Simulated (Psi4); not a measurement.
# triplet InClF2: levels of theory compared

Wanted: a comparison of 4 runs (U-wB97X/def2-SVP, UCAM-B3LYP/def2-SVP, UDSD-PBEP86/def2-SVP, UMP3/def2-SVP) of triplet InClF2. 

The calculation is run with Psi4 1.11.

1 further run of the same task is left out (it didn't finish).

## Step 1: The structure to begin with

The species is InClF2 (4 atoms), meant as a triplet with charge 0. SMILES of the parent species: `[F][In]([F])[Cl]`. Geometry: relaxed at PBE0-D4/def2-TZVP. That shape belongs to the parent species and isn't relaxed for this state.

Bond lengths: F1–In2 1.923 Å, In2–F3 1.923 Å, In2–Cl4 2.277 Å. Angles: F1–In2–F3 114.8°, F1–In2–Cl4 122.6°, F3–In2–Cl4 122.6°.

## Step 2: Energy and forces at U-wB97X/def2-SVP (core potential) (run 1)

job.py reads:

```python
import psi4

psi4.set_memory('1600 MB')
psi4.set_num_threads(1)
psi4.set_output_file('run.log', False)

m = psi4.geometry("""
0 3
F      0.588200     0.614600     1.749600
In     0.046700    -0.040500     0.025100
F      0.831500    -1.720700    -0.482100
Cl    -1.410900     1.086300    -1.312800
symmetry c1
no_reorient
no_com
""")

psi4.set_options({
    'reference': 'uks',
    'puream': True,
    'e_convergence': 1e-09,
    'd_convergence': 1e-08,
    'scf_type': 'pk',
    'dft_radial_points': 99,
    'dft_spherical_points': 590,
    'maxiter': 100,
})

E, wfn = psi4.gradient("wb97x/def2-SVP", molecule=m, return_wfn=True)
psi4.oeprop(wfn, "MAYER_INDICES", "DIPOLE", "MULLIKEN_CHARGES", title="WB97X")
print('gradient / Eh bohr^-1')
print(E.np.round(6))
print(f'energy = {wfn.energy():.10f} Eh')
```

On the command line:

```sh
python job.py
```

run.log:

```text
[...]
  Running in c1 symmetry.
[...]
  Nuclear repulsion =  244.158990462678702
[...]
  Multiplicity = 3
[...]
  Nalpha       = 29
  Nbeta        = 27
[...]
    Number of basis functions: 72
[...]
   @UKS iter   1:  -849.35063698189322   -1.28318e+00   1.05236e-02 ADIIS/DIIS
[...]
   @UKS iter  28:  -849.59015576186948   -1.36424e-11   8.18210e-09 DIIS
[...]
   @S^2 Observed:                2.009649708E+00
[...]
  @UKS Final Energy:  -849.59015576186948
   => Energetics <=
    Nuclear Repulsion Energy =            244.1589904626787018
    One-Electron Energy =               -1736.0702461507748922
    Two-Electron Energy =                 690.7341134886044074
    DFT Exchange-Correlation Energy =     -48.4130135623777207
    Empirical Dispersion Energy =           0.0000000000000000
    VV10 Nonlocal Energy =                  0.0000000000000000
    Total Energy =                       -849.5901557618694824
[...]
  -Total Gradient:
     Atom            X                  Y                   Z
    ------   -----------------  -----------------  -----------------
       1       -0.009930762005    -0.014080752702    -0.033984289680
       2       -0.050301493768     0.038892470556    -0.046181187745
       3       -0.014863183573     0.033242577581     0.011235459962
       4        0.074389064267    -0.057508854110     0.068281589448
[...]
  Mulliken Charges: (a.u.)
   Center  Symbol    Alpha    Beta     Spin     Total
       1     F     4.78838  4.63274  0.15565 -0.42112
       2    IN    10.53884  9.85968  0.67916  0.60148
       3     F     4.78838  4.63274  0.15564 -0.42113
       4    CL     8.88439  7.87484  1.00955  0.24076
   Total alpha = 29.00000, Total beta = 27.00000, Total charge =  0.00000
  Mayer Bond Indices:
  Total Bond Index:
  Irrep: 1 Size: 4 x 4
[...]
```

Standard output:

```text
gradient / Eh bohr^-1
[[-0.009931 -0.014081 -0.033984]
 [-0.050301  0.038892 -0.046181]
 [-0.014863  0.033243  0.011235]
 [ 0.074389 -0.057509  0.068282]]
energy = -849.5901557619 Eh
```

Wall time 56 s (1 thread of Intel Xeon Platinum 8175M at 2.50GHz (Skylake/Cascade Lake), shared host); peak memory 0.62 GiB.

## Step 3: Energy and gradient at UCAM-B3LYP/def2-SVP (core potential) (run 2)

input.json reads:

```json
{
 "schema_name": "qcschema_input",
 "schema_version": 1,
 "molecule": {
  "schema_name": "qcschema_molecule",
  "schema_version": 2,
  "symbols": ["F", "In", "F", "Cl"],
  "geometry": [1.11153691, 1.16142568, 3.30626483, 0.08825021, -0.07653391, 0.04743213, 1.57130727, -3.25165174, -0.91103696, -2.66621459, 2.05280949, -2.48083246],
  "molecular_charge": 0,
  "molecular_multiplicity": 3,
  "fix_symmetry": "c1",
  "fix_com": true,
  "fix_orientation": true
 },
 "driver": "gradient",
 "model": {
  "method": "cam-b3lyp",
  "basis": "def2-SVP"
 },
 "keywords": {
  "reference": "uks",
  "puream": true,
  "e_convergence": 1e-09,
  "d_convergence": 1e-08,
  "scf_type": "pk",
  "dft_radial_points": 99,
  "dft_spherical_points": 590,
  "maxiter": 100,
  "scf_properties": ["WIBERG_LOWDIN_INDICES", "LOWDIN_CHARGES", "QUADRUPOLE"]
 }
}
```

On the command line:

```sh
psi4 --qcschema input.json -n 1 --memory 1600MB
```

stdout:

```text
[...]
    !!!  WARNING: ECP capability is in beta. Please check occupations closely.  !!!
[...]
  Running in c1 symmetry.
[...]
  Nuclear repulsion =  244.158990485171842
[...]
  Multiplicity = 3
[...]
  Nalpha       = 29
  Nbeta        = 27
[...]
    Number of basis functions: 72
[...]
   @UKS iter   1:  -849.29866647702693   -1.17178e+00   1.07607e-02 ADIIS/DIIS
[...]
   @UKS iter  27:  -849.55019790428992   -8.75389e-11   9.76044e-09 DIIS
[...]
   @S^2 Observed:                2.008188442E+00
[...]
  @UKS Final Energy:  -849.55019790428992
   => Energetics <=
    Nuclear Repulsion Energy =            244.1589904851718416
    One-Electron Energy =               -1736.0317300402186902
    Two-Electron Energy =                 691.6970094734707573
    DFT Exchange-Correlation Energy =     -49.3744678227138749
    Empirical Dispersion Energy =           0.0000000000000000
    VV10 Nonlocal Energy =                  0.0000000000000000
    Total Energy =                       -849.5501979042899166
[...]
  -Total Gradient:
     Atom            X                  Y                   Z
    ------   -----------------  -----------------  -----------------
       1       -0.010260822841    -0.013392868891    -0.033792289732
       2       -0.042313379771     0.032718707944    -0.038848578374
       3       -0.015094785056     0.032987715059     0.010527378476
       4        0.067502129347    -0.052184993999     0.061960309048
[...]
```

The result, in JSON:

```text
{
 "driver": "gradient",
 "model": {
  "method": "cam-b3lyp",
  "basis": "def2-SVP"
 },
 "success": true,
 "return_result": [-0.010260822841219718, -0.01339286889055339, -0.033792289732148206, -0.042313379771213785, 0.032718707943735235, -0.03884857837387979, -0.015094785055528144, 0.03298771505867461, 0.010527378475551217, 0.06750212934710982, -0.05218499399857067, 0.06196030904815775],
 "properties": {
  "calcinfo_nbasis": 72,
  "calcinfo_nmo": 72,
  "calcinfo_nalpha": 29,
  "calcinfo_nbeta": 27,
  "calcinfo_natom": 4,
  "nuclear_repulsion_energy": 244.15899048517184,
  "return_energy": -849.5501979042899,
  "return_gradient": [-0.010260822841219718, -0.01339286889055339, -0.033792289732148206, -0.042313379771213785, 0.032718707943735235, -0.03884857837387979, -0.015094785055528144, 0.03298771505867461, 0.010527378475551217, 0.06750212934710982, -0.05218499399857067, 0.06196030904815775],
  "scf_one_electron_energy": -1736.0317300402187,
  "scf_two_electron_energy": 691.6970094734708,
  "scf_xc_energy": -49.374467822713875,
  "scf_dipole_moment": [-1.2929747980707837, 0.999538889776268, -1.1868322387185053],
  "scf_total_energy": -849.5501979042899,
  "scf_total_gradient": [-0.010260822841219718, -0.01339286889055339, -0.033792289732148206, -0.042313379771213785, 0.032718707943735235, -0.03884857837387979, -0.015094785055528144, 0.03298771505867461, 0.010527378475551217, 0.06750212934710982, -0.05218499399857067, 0.06196030904815775],
  "scf_iterations": 27
 }
}
```

It took 61 s on 1 thread of Intel Xeon Platinum 8175M at 2.50GHz (Skylake/Cascade Lake), shared host; peak memory 0.62 GiB.

Run 3 isn't shown in full; the table further down has it.

## Step 4: The energy at UMP3/def2-SVP (core potential) (run 4)

clf2in.xyz reads:

```xyz
4
ClF2In
F      0.588200     0.614600     1.749600
In     0.046700    -0.040500     0.025100
F      0.831500    -1.720700    -0.482100
Cl    -1.410900     1.086300    -1.312800
```

run.py reads:

```python
import psi4

psi4.set_memory('1600 MB')
psi4.set_num_threads(1)
psi4.core.set_output_file('clf2in.out', False)

with open('clf2in.xyz') as f:
    atoms = ''.join(f.readlines()[2:])
geom = psi4.geometry('0 3\n' + atoms + 'symmetry c1')

psi4.set_options({
    'basis': 'def2-SVP',
    'reference': 'uhf',
    'puream': True,
    'e_convergence': 1e-09,
    'd_convergence': 1e-08,
    'scf_type': 'pk',
    'num_frozen_docc': 11,
    'maxiter': 100,
    'mp_type': 'conv',
})

e, wfn = psi4.energy('mp3', return_wfn=True)
print(f'mp3 energy: {e:.10f} Eh')
```

On the command line:

```sh
python run.py
```

clf2in.out:

```text
[...]
  Running in c1 symmetry.
[...]
  Nuclear repulsion =  244.158990462678702
[...]
  Multiplicity = 3
[...]
  Nalpha       = 29
  Nbeta        = 27
[...]
    Number of basis functions: 72
[...]
   @UHF iter   1:  -846.99681419198748   -1.72212e+00   8.86919e-03 DIIS/ADIIS
[...]
   @UHF iter  27:  -847.17278885266683   -4.88853e-12   5.24501e-09 DIIS
[...]
   @S^2 Observed:                2.012366790E+00
[...]
  @UHF Final Energy:  -847.17278885266683
   => Energetics <=
    Nuclear Repulsion Energy =            244.1589904626787018
    One-Electron Energy =               -1735.9444851246901180
    Two-Electron Energy =                 644.6127058093445612
    Total Energy =                       -847.1727888526668266
  UHF NO Occupations:
  HONO-2 :   27  A 1.9969923
  HONO-1 :   28  A 1.0000000
[...]
 Multipole Moments:
 ------------------------------------------------------------------------------------
     Multipole            Electronic (a.u.)      Nuclear  (a.u.)        Total (a.u.)
 ------------------------------------------------------------------------------------
 L = 1.  Multiply by 2.5417464519 to convert [e a0] to [Debye]
 Dipole X            :          7.9876184           -9.7511753           -1.7635569
 Dipole Y            :         -6.1758900            7.5394122            1.3635222
 Dipole Z            :          7.3319138           -8.9509166           -1.6190028
 Magnitude           :                                                    2.7550854
[...]
	SCS-MP2 Total Energy (a.u.)        :  -847.71653023449164
	SOS-MP2 Total Energy (a.u.)        :  -847.70410297972364
[...]
	SOS-PI-MP2 Total Energy (a.u.)     :  -847.74497329718952
[...]
	MP2 Total Energy (a.u.)            :  -847.74138474402764
[...]
	SCS-MP3 Total Energy (a.u.)        :  -847.71845039954519
[...]
	MP3 Total Energy (a.u.)            :  -847.74906540424172
[...]
```

The script printed:

```text
mp3 energy: -847.7490654042 Eh
```

Wall time 11 s (1 thread of Intel Xeon Platinum 8175M at 2.50GHz (Skylake/Cascade Lake), shared host); peak memory 0.33 GiB.

## Step 5: The series

| run | level | task | frozen core orbitals | energy (Eh) | HOMO energy (eV) | LUMO energy (eV) | ⟨S²⟩ | wall time |
| --- | --- | --- | --- | --- | --- | --- | --- | --- |
| 1 | U-wB97X/def2-SVP (core potential) | gradient | 0 | -849.590156 | -6.72 | -6.55 | 2.010 | 56 s |
| 2 | UCAM-B3LYP/def2-SVP (core potential) | gradient | 0 | -849.550198 | -6.02 | – | 2.008 | 61 s |
| 3 | UDSD-PBEP86/def2-SVP (core potential, density fitting for correlation) | energy | 11 | -848.481324 | -6.16 | -5.90 | 2.010 | 32 s |
| 4 | UMP3/def2-SVP (core potential) | energy | 11 | -847.749065 | -6.73 | -3.85 | 2.012 | 11 s |

## Step 6: Results

| quantity | value |
| --- | --- |
| run 4: total energy | -847.74907 Eh |
| run 4: HOMO energy (Hartree–Fock orbitals) (highest over α and β) | -6.73 eV |
| run 4: LUMO energy (Hartree–Fock orbitals) (lowest over α and β) | -3.85 eV |
| run 4: correlation energy (11 core orbitals frozen) | -576.3 mEh |
| run 4: ⟨S²⟩ of the reference determinant | 2.012 |

Totals of different functionals can't be ranked against each other. All runs together took 2.6 min, the longest 61 s.
